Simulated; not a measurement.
**SiSnPbC: random occupations of a lattice**

This session takes SiSnPbC and sets out to see how the arrangement of the elements on one lattice changes energy, volume and gap.

Program: an electronic-structure code. Level of theory: DFT PBE, scalar-relativistic, plane waves, PAW. These are calculated values, not measurements.

### Step 1. Starting point

The cell holds 24 atoms (C6Pb6Si6Sn6): a = 8.016 Å, b = 8.016 Å, c = 9.818 Å, α = 90.00°, β = 90.00°, γ = 120.00°.

The sites of an ideal diamond lattice, at a guessed lattice constant, take 6 Sn, 6 C, 6 Si, 6 Pb (sublattices apart by semicolons), with a shake of 0.02 Å. Warren-Cowley parameters of the first shell (negative: unlike neighbours preferred): C-Pb +0.00, C-Si +0.00, C-Sn +0.00, Pb-Si -0.33, Pb-Sn +0.00, Si-Sn +0.00. In a cell this small the draw can fall short of the order aimed at.

The coordinates stand in the first input below.

### Step 2. Relaxation without symmetry, coarse mesh

Cell and atoms move without symmetry, on a coarse mesh with loose thresholds.

Contents of input.yaml:

```yaml
crystal:
  lattice:
    - [-5.668194, -5.668194, 0.0]
    - [0.0, 5.668194, 5.668194]
    - [-5.668194, 5.668194, -5.668194]
  atoms:
    - { symbol: C, position: [0.4974080867, 0.9980549009, 0.0016680167] }
    - { symbol: C, position: [0.3266831348, 0.1620753792, 0.6647871329] }
    - { symbol: C, position: [0.1611499385, 0.3322341751, 0.3312615452] }
    - { symbol: C, position: [0.4990587433, 0.5024323484, 0.0018531073] }
    - { symbol: C, position: [0.3352964348, 0.1695655644, 0.9162662039] }
    - { symbol: C, position: [0.6642184157, 0.8342405439, 0.5849009395] }
    - { symbol: Si, position: [0.8363706586, 0.1657290586, 0.667855996] }
    - { symbol: Si, position: [0.3326884453, 0.6659864527, 0.6682326339] }
    - { symbol: Si, position: [0.6708649711, 0.8372836358, 0.3351750821] }
    - { symbol: Si, position: [0.0036786685, 0.5009943757, 0.2521221985] }
    - { symbol: Si, position: [0.1669915932, 0.8339854089, 0.5872562965] }
    - { symbol: Si, position: [0.9997741619, 0.0001246271, 0.2491166005] }
    - { symbol: Sn, position: [0.9976523117, 0.9957469277, 0.9961745913] }
    - { symbol: Sn, position: [0.9973177596, 0.5005318792, 0.0019654752] }
    - { symbol: Sn, position: [0.833354274, 0.1666317773, 0.9159085292] }
    - { symbol: Sn, position: [0.6694329613, 0.3379010045, 0.5823059905] }
    - { symbol: Sn, position: [0.3322738772, 0.6639241919, 0.9139777056] }
    - { symbol: Sn, position: [0.5042301395, 0.0004353013, 0.2499118108] }
    - { symbol: Pb, position: [0.6666295315, 0.3305060982, 0.3328622193] }
    - { symbol: Pb, position: [0.8291892455, 0.6636163094, 0.6651699819] }
    - { symbol: Pb, position: [0.169444022, 0.8360946646, 0.3348151047] }
    - { symbol: Pb, position: [0.1717675422, 0.335738162, 0.5855686223] }
    - { symbol: Pb, position: [0.5006895593, 0.499768575, 0.249090968] }
    - { symbol: Pb, position: [0.833956527, 0.6683469533, 0.9155713998] }
  symmetry: { detect: false }
basis:
  ecutwfc: 420
kpoints:
  mp_grid: { grid: [2, 2, 2], shift: [0.5, 0.5, 0.5] }
hamiltonian:
  xc: pbe
scf:
  occupations: { method: gaussian, width: 0.1 }
  lower_state_search: "off"
output:
  forces: true
  stress: true
  eigenvalues: true
relax:
  adjacent_minimum: "off"
  f_tol: 0.04
  max_steps: 50
  cell: { stress_tol: 0.3 }
```

On the command line:

```
dft run input.yaml --threads 4 --pin off --max-ram 9216MiB --backend cpu --events-out ev --progress --plain --runs-dir out
```

What it wrote:

```text
Warning: RAYON_NUM_THREADS=4 ignored (pool sized by the plan → 4); use --threads N
Engine: dft, aarch64-unknown-linux-gnu
Pseudopotentials: kind: paw
Pseudopotential: C, paw, valence charge 4, recommended cutoff 420 eV (normal), C.paw
Pseudopotential: Si, paw, valence charge 4, recommended cutoff 420 eV (normal), Si.paw
Pseudopotential: Sn, paw, valence charge 14, recommended cutoff 420 eV (normal), Sn.paw
Pseudopotential: Pb, paw, valence charge 14, recommended cutoff 420 eV (normal), Pb.paw
Functional definition: PBE
  parameter kappa = 0.804
  parameter beta = 0.06672455060314922
  exchange = pbe_x(kappa = kappa, mu = beta*pi^2/3)
  correlation = pbe_c(beta = beta)
Crystal: 24 atoms, lattice volume = 546.330 Å³
Basis set: ecut = 420 eV, 10683 PW (Γ), exchange–correlation on 108×108×144 points (8 copies of the dense FFT grid, shifted against one another)
Bands: 132, of which v1, the nominal top of the filled ones, is band 108 counted from 1 (107 counted from 0)
Symmetry: 1 space group operations
k-points: 4 of 8 (time reversal used)
Non-local potential: C, projectors of the file, l = 0: 2, l = 1: 2, l = 2: 1
Non-local potential: Si, projectors of the file, l = 0: 2, l = 1: 2, l = 2: 2
Non-local potential: Sn, projectors of the file, l = 0: 2, l = 1: 2, l = 2: 2, l = 3: 2
Non-local potential: Pb, projectors of the file, l = 0: 2, l = 1: 2, l = 2: 2, l = 3: 2
PAW form: soft (Blöchl's): semilocal exchange-correlation on the pseudo side does not see the compensation charge
PAW one-centre angular grid: C, 110 points (default); XC on 64 Gauss nodes
PAW one-centre angular grid: Si, 110 points (default); XC on 64 Gauss nodes
PAW one-centre angular grid: Sn, 590 points (default); XC on 64 Gauss nodes
PAW one-centre angular grid: Pb, 590 points (default); XC on 64 Gauss nodes
Initial density: superposition of atomic densities (neutral atoms: chi_scale 0, normalization atom), corrected by the library's trained network
Initial wavefunctions: pseudopotential atomic-orbital guess
Functional: x = pbe(κ = 0.804, μ = 0.2195149727645171), c = pbe(β = 0.06672455060314922)
SCF iter   1: F=—  HF=-112863.831729 eV  |F-HF|=—  |Δ(HF+E_count)|=         —  Δρ=3.96e-3  dr2=2.22e-1  ethr=1.77e-3  ⟨swp⟩=9.5  Hψ=2692  notcnv=0  defer=4
preconditioner: auto → Kerker (q_TF=auto, 2.337 Å⁻¹)  [metal: Δε(μ)=0.039 eV  Ē_g=15.718 eV  σ=0.100 eV  W_gap=0.22  n_scr=108 (ndim 8)  ℏωp=23.3 eV  f_vac=0.010  D(μ)=5.99/eV (n_scr^D=22)]
SCF iter   2: F=—  HF=-112863.822040 eV  |F-HF|=—  |Δ(HF+E_count)|=   9.69e-3  Δρ=2.24e-3  dr2=9.39e-2  ethr=1.03e-4  ⟨swp⟩=1.8  Hψ=611  notcnv=0  defer=4
SCF iter   3: F=—  HF=-112863.808809 eV  |F-HF|=—  |Δ(HF+E_count)|=   1.32e-2  Δρ=5.49e-4  dr2=9.26e-3  ethr=4.35e-5  ⟨swp⟩=2.0  Hψ=565  notcnv=0  defer=4
SCF iter   4: F=—  HF=-112863.807580 eV  |F-HF|=—  |Δ(HF+E_count)|=   1.23e-3  Δρ=2.49e-4  dr2=2.49e-3  ethr=4.29e-6  ⟨swp⟩=2.0  Hψ=602  notcnv=0  defer=4
SCF iter   5: F=—  HF=-112863.807262 eV  |F-HF|=—  |Δ(HF+E_count)|=   3.18e-4  Δρ=1.15e-4  dr2=5.39e-4  ethr=1.15e-6  ⟨swp⟩=2.0  Hψ=548  notcnv=0  defer=4
SCF iter   6: F=—  HF=-112863.807230 eV  |F-HF|=—  |Δ(HF+E_count)|=   3.15e-5  Δρ=4.54e-5  dr2=4.54e-5  ethr=2.49e-7  ⟨swp⟩=2.0  Hψ=582  notcnv=0  defer=4
SCF iter   7: F=—  HF=-112863.807442 eV  |F-HF|=—  |Δ(HF+E_count)|=   2.12e-4  Δρ=1.71e-5  dr2=7.37e-6  ethr=2.10e-8  ⟨swp⟩=2.0  Hψ=668  notcnv=0  defer=12
SCF iter   8: F=—  HF=-112863.807443 eV  |F-HF|=—  |Δ(HF+E_count)|=   1.14e-6  Δρ=6.53e-6  dr2=6.38e-7  ethr=3.41e-9  ⟨swp⟩=2.0  Hψ=639  notcnv=0  defer=12
SCF iter   9: F=—  HF=-112863.807443 eV  |F-HF|=—  |Δ(HF+E_count)|=   2.79e-7  Δρ=2.64e-6  dr2=1.07e-7  ethr=2.96e-10  ⟨swp⟩=2.0  Hψ=880  notcnv=0  defer=12
SCF iter  10: F=-112863.807443 eV  HF=-112863.807444 eV  |F-HF|=8.99e-9  |Δ(HF+E_count)|=   3.40e-8  Δρ=1.14e-6  dr2=2.35e-8  ethr=4.63e-11  ⟨swp⟩=15.0  Hψ=2899  notcnv=0
SCF 1 converged in 10 iterations: F = -112863.807443 eV  dr2 = 2.35e-8
relax step   1: F+E_penalty+E_count = -112863.80744349 eV  Δ(F+E_penalty+E_count) = +0.000e0 eV  max|allowed force component| = 6.876e0 eV/Å  Δτ_max = 0.0000 Å  P = +11.997 GPa  Ω = 546.330 Å³  (10 SCF iters, dr2 threshold 1.00e-7 eV, accepted)
[... from here on, the SCF cycles and remarks between the steps are left out, and one step in 5 is shown ...]
relax step   2: F+E_penalty+E_count = -112874.17425837 eV  Δ(F+E_penalty+E_count) = -1.037e1 eV  max|allowed force component| = 2.722e0 eV/Å  Δτ_max = 0.1949 Å  P = +2.652 GPa  Ω = 571.676 Å³  energy of the carried Pulay correction = -1.237e-2 eV  (8 SCF iters, dr2 threshold 2.40e-6 eV, accepted)
relax step   5: F+E_penalty+E_count = -112882.27502587 eV  Δ(F+E_penalty+E_count) = -5.855e-1 eV  max|allowed force component| = 1.529e0 eV/Å  Δτ_max = 0.1999 Å  P = +1.669 GPa  Ω = 559.721 Å³  energy of the carried Pulay correction = -6.607e-3 eV  (7 SCF iters, dr2 threshold 2.40e-6 eV, accepted)
relax step  10: F+E_penalty+E_count = -112885.86460103 eV  Δ(F+E_penalty+E_count) = -9.291e-1 eV  max|allowed force component| = 3.087e0 eV/Å  Δτ_max = 0.2000 Å  P = -0.764 GPa  Ω = 575.530 Å³  energy of the carried Pulay correction = -1.421e-2 eV  (8 SCF iters, dr2 threshold 2.40e-6 eV, accepted)
relax step  15: F+E_penalty+E_count = -112888.58590073 eV  Δ(F+E_penalty+E_count) = -2.506e-1 eV  max|allowed force component| = 4.683e-1 eV/Å  Δτ_max = 0.1500 Å  P = +0.235 GPa  Ω = 586.107 Å³  energy of the carried Pulay correction = -1.917e-2 eV  (7 SCF iters, dr2 threshold 2.40e-6 eV, accepted)
relax step  20: F+E_penalty+E_count = -112888.82446580 eV  Δ(F+E_penalty+E_count) = -1.271e-2 eV  max|allowed force component| = 2.507e-1 eV/Å  Δτ_max = 0.2000 Å  P = +0.026 GPa  Ω = 588.687 Å³  energy of the carried Pulay correction = -2.037e-2 eV  (7 SCF iters, dr2 threshold 1.04e-6 eV, accepted)
relax step  25: F+E_penalty+E_count = -112888.95319931 eV  Δ(F+E_penalty+E_count) = -5.268e-2 eV  max|allowed force component| = 2.340e-1 eV/Å  Δτ_max = 0.1453 Å  P = -0.154 GPa  Ω = 590.824 Å³  energy of the carried Pulay correction = -2.136e-2 eV  (7 SCF iters, dr2 threshold 2.40e-6 eV, accepted)
relax step  30: F+E_penalty+E_count = -112889.43442092 eV  Δ(F+E_penalty+E_count) = -1.004e-1 eV  max|allowed force component| = 6.496e-1 eV/Å  Δτ_max = 0.1950 Å  P = -0.114 GPa  Ω = 589.697 Å³  energy of the carried Pulay correction = -2.083e-2 eV  (6 SCF iters, dr2 threshold 2.40e-6 eV, accepted)
relax step  35: F+E_penalty+E_count = -112889.67371312 eV  Δ(F+E_penalty+E_count) = -3.028e-2 eV  max|allowed force component| = 3.633e-1 eV/Å  Δτ_max = 0.1278 Å  P = -0.147 GPa  Ω = 595.815 Å³  energy of the carried Pulay correction = -2.365e-2 eV  (6 SCF iters, dr2 threshold 2.40e-6 eV, accepted)
relax step  40: F+E_penalty+E_count = -112889.77106401 eV  Δ(F+E_penalty+E_count) = -1.674e-2 eV  max|allowed force component| = 7.723e-2 eV/Å  Δτ_max = 0.0989 Å  P = -0.066 GPa  Ω = 596.073 Å³  energy of the carried Pulay correction = -2.377e-2 eV  (7 SCF iters, dr2 threshold 2.01e-7 eV, accepted)
relax step  45: F+E_penalty+E_count = -112889.87407026 eV  Δ(F+E_penalty+E_count) = -1.050e-2 eV  max|allowed force component| = 9.877e-2 eV/Å  Δτ_max = 0.1000 Å  P = +0.084 GPa  Ω = 592.444 Å³  energy of the carried Pulay correction = -2.210e-2 eV  (6 SCF iters, dr2 threshold 2.40e-6 eV, accepted)
relax step  50: F+E_penalty+E_count = -112889.92538631 eV  Δ(F+E_penalty+E_count) = -1.311e-2 eV  max|allowed force component| = 4.345e-1 eV/Å  Δτ_max = 0.1543 Å  P = +0.065 GPa  Ω = 595.473 Å³  energy of the carried Pulay correction = -2.349e-2 eV  (8 SCF iters, accepted)
Step failed. What follows is not a result of the run: it is the report of the last solve that finished, which converged after 8 SCF iterations.
Free energy (F): -112889.925386 eV
Harris-Foulkes:  -112889.925386 eV  (|F-HF|=5.82e-11)
Internal energy: -112889.913434 eV  (E = F + TS)
E sigma→0 (E₀):  -112889.919410 eV
Entropy (-TS):   -0.011952 eV (-0.498 meV/atom)
Fermi energy:    7.577331 eV
--- Per-component energies (eV) ---
  E_band       = -1170.585715
  E_kinetic    = 3613.198320
  E_local      = -16354.055016  (includes V_loc(G=0)·N_el)
  E_nonlocal   = 2223.557809
  E_hartree    = 7771.459264
  E_xc         = -4226.850517
  E_vxc        = -1992.305241  (∫ρ·V_xc dr)
  E_paw        = -90927.762449  (= ΣΔE_a)
  E_vpaw       = -4203.901910  (= ΣTr[D̂ρ^β])
  E_aug_tail   = 0.000573  (compensation charges beyond the density's cutoff)
  E_ewald      = -14989.461419
  E_smearing   = -0.011952  (= −TS)
  E_closure    = -0.000000  (closes the sum)
  Σ components = -112889.925386   (vs F -112889.925386, Δ=0.00e0)
--- Forces (eV/Å), atoms counted from 1 ---
  atom   1  C     -0.00751188     0.00677777    -0.03678939
  atom   2  C     -0.01885708     0.19542991     0.02082483
  atom   3  C      0.02734024     0.09839700     0.04433607
  atom   4  C      0.07622628     0.33835557     0.05380270
  atom   5  C      0.06166946    -0.43446098    -0.01168277
  atom   6  C      0.06066524    -0.08092844     0.09154267
  atom   7  Si    -0.11436657     0.05416086     0.01311376
  atom   8  Si     0.09525419     0.00986922    -0.02144880
  atom   9  Si    -0.11922905     0.01408526    -0.04814476
  atom  10  Si     0.00112516    -0.00998255    -0.00746722
  atom  11  Si     0.05860490    -0.04177781    -0.00824355
  atom  12  Si    -0.09240335    -0.03261062     0.00690653
  atom  13  Sn    -0.01643189     0.07105754    -0.01481185
  atom  14  Sn    -0.07406280    -0.04065088    -0.03533583
  atom  15  Sn     0.01858129    -0.05274910     0.01199829
  atom  16  Sn    -0.01544872     0.00752165     0.07905509
  atom  17  Sn    -0.07108321    -0.04234617     0.01644890
  atom  18  Sn     0.16167993     0.03669005    -0.04194449
  atom  19  Pb    -0.05098661    -0.01496420     0.02454141
  atom  20  Pb     0.03898647    -0.06400346    -0.06269467
  atom  21  Pb     0.04701817    -0.01603857    -0.10444181
  atom  22  Pb     0.03713260     0.09257453     0.00995220
  atom  23  Pb    -0.05846432    -0.06014579     0.01814806
  atom  24  Pb    -0.04540256    -0.03425113     0.00231175
  max |Σ_I F_I| component: 3.59e-5 eV/Å
--- Stress (GPa, compression-positive) ---
       -0.151695      -0.144945      -0.164467
       -0.144945       0.242780       0.245520
       -0.164467       0.245521      -0.116535
  P = ⅓ Tr σ = -0.0085 GPa (-0.085 kbar)
--- Band table (eV) ---
[... 4 lines left out ...]
End of that report.
Error: variable-cell relaxation did not converge after 50 steps: max|allowed force component| = 4.34e-1 eV/Å (threshold 4.0e-2), largest principal stress residual = 5.12e-1 GPa on the free part of the cell (threshold 3.0e-1). Raise `relax.max_steps` over both its present limit and 50, loosen the thresholds, or start from a cell closer to the target (`relax.cell.p_target` or `relax.cell.sigma_target`). Where this run's directory can be resumed (`checkpoint.write`), a resume goes on for up to `relax.max_steps` more
```

It took 12 min on 4 threads of Arm Neoverse V2, shared host; peak memory 1.7 GiB.

Relaxation path, one in 2:

```csv
step,energy from step 1 (eV/cell),largest force component (eV/Å),pressure (GPa),volume (Å³)
1,0.0000,6.8763,12.00,546.33
3,-15.5950,1.8033,0.99,564.02
5,-18.4676,1.5286,1.67,559.72
7,-20.1064,2.1554,-0.12,562.42
9,-21.1281,1.8555,-0.12,568.97
11,-23.2889,3.5912,-1.20,583.67
13,-24.0360,2.2226,-0.77,584.86
15,-24.7785,0.4683,0.23,586.11
17,-24.9575,0.2536,-0.10,591.31
19,-25.0043,0.1289,0.06,588.12
21,-25.0308,0.1747,0.01,588.54
23,-25.0586,0.0949,-0.02,590.14
25,-25.1458,0.2340,-0.15,590.82
27,-25.3086,1.0301,-0.12,587.59
29,-25.5265,0.5791,-0.02,587.71
31,-25.7221,0.4002,-0.11,590.73
33,-25.7965,0.2256,-0.09,594.11
35,-25.8663,0.3633,-0.15,595.81
37,-25.9216,0.2891,0.21,593.58
39,-25.9469,0.0567,0.00,595.19
41,-25.9902,0.2671,-0.23,597.09
43x,-25.9860,0.3135,0.33,590.23
45,-26.0666,0.0988,0.08,592.44
47,-26.0858,0.1067,-0.05,595.50
49,-26.1048,0.2004,-0.03,596.02
50,-26.1179,0.4345,0.06,595.47
```

Step 1 is the start. 4 steps were tried and not accepted (marked x). After 50 steps the program gave up without meeting its thresholds.

| input's cell | before | last step | change |
| --- | --- | --- | --- |
| a (Å) | 8.016 | 8.649 | +7.9 % |
| b (Å) | 8.016 | 8.498 | +6.0 % |
| c (Å) | 9.818 | 10.075 | +2.6 % |
| α (°) | 90.00 | 100.06 | +10.06° |
| β (°) | 90.00 | 78.68 | -11.32° |
| γ (°) | 120.00 | 124.66 | +4.66° |
| volume (Å³/atom) | 22.76 | 24.81 | +9.0 % |

The largest move, 1.53 Å, apart from the change of the cell, is shared by several atoms, Sn15 among them.

(Continued in part 2 of 2.)
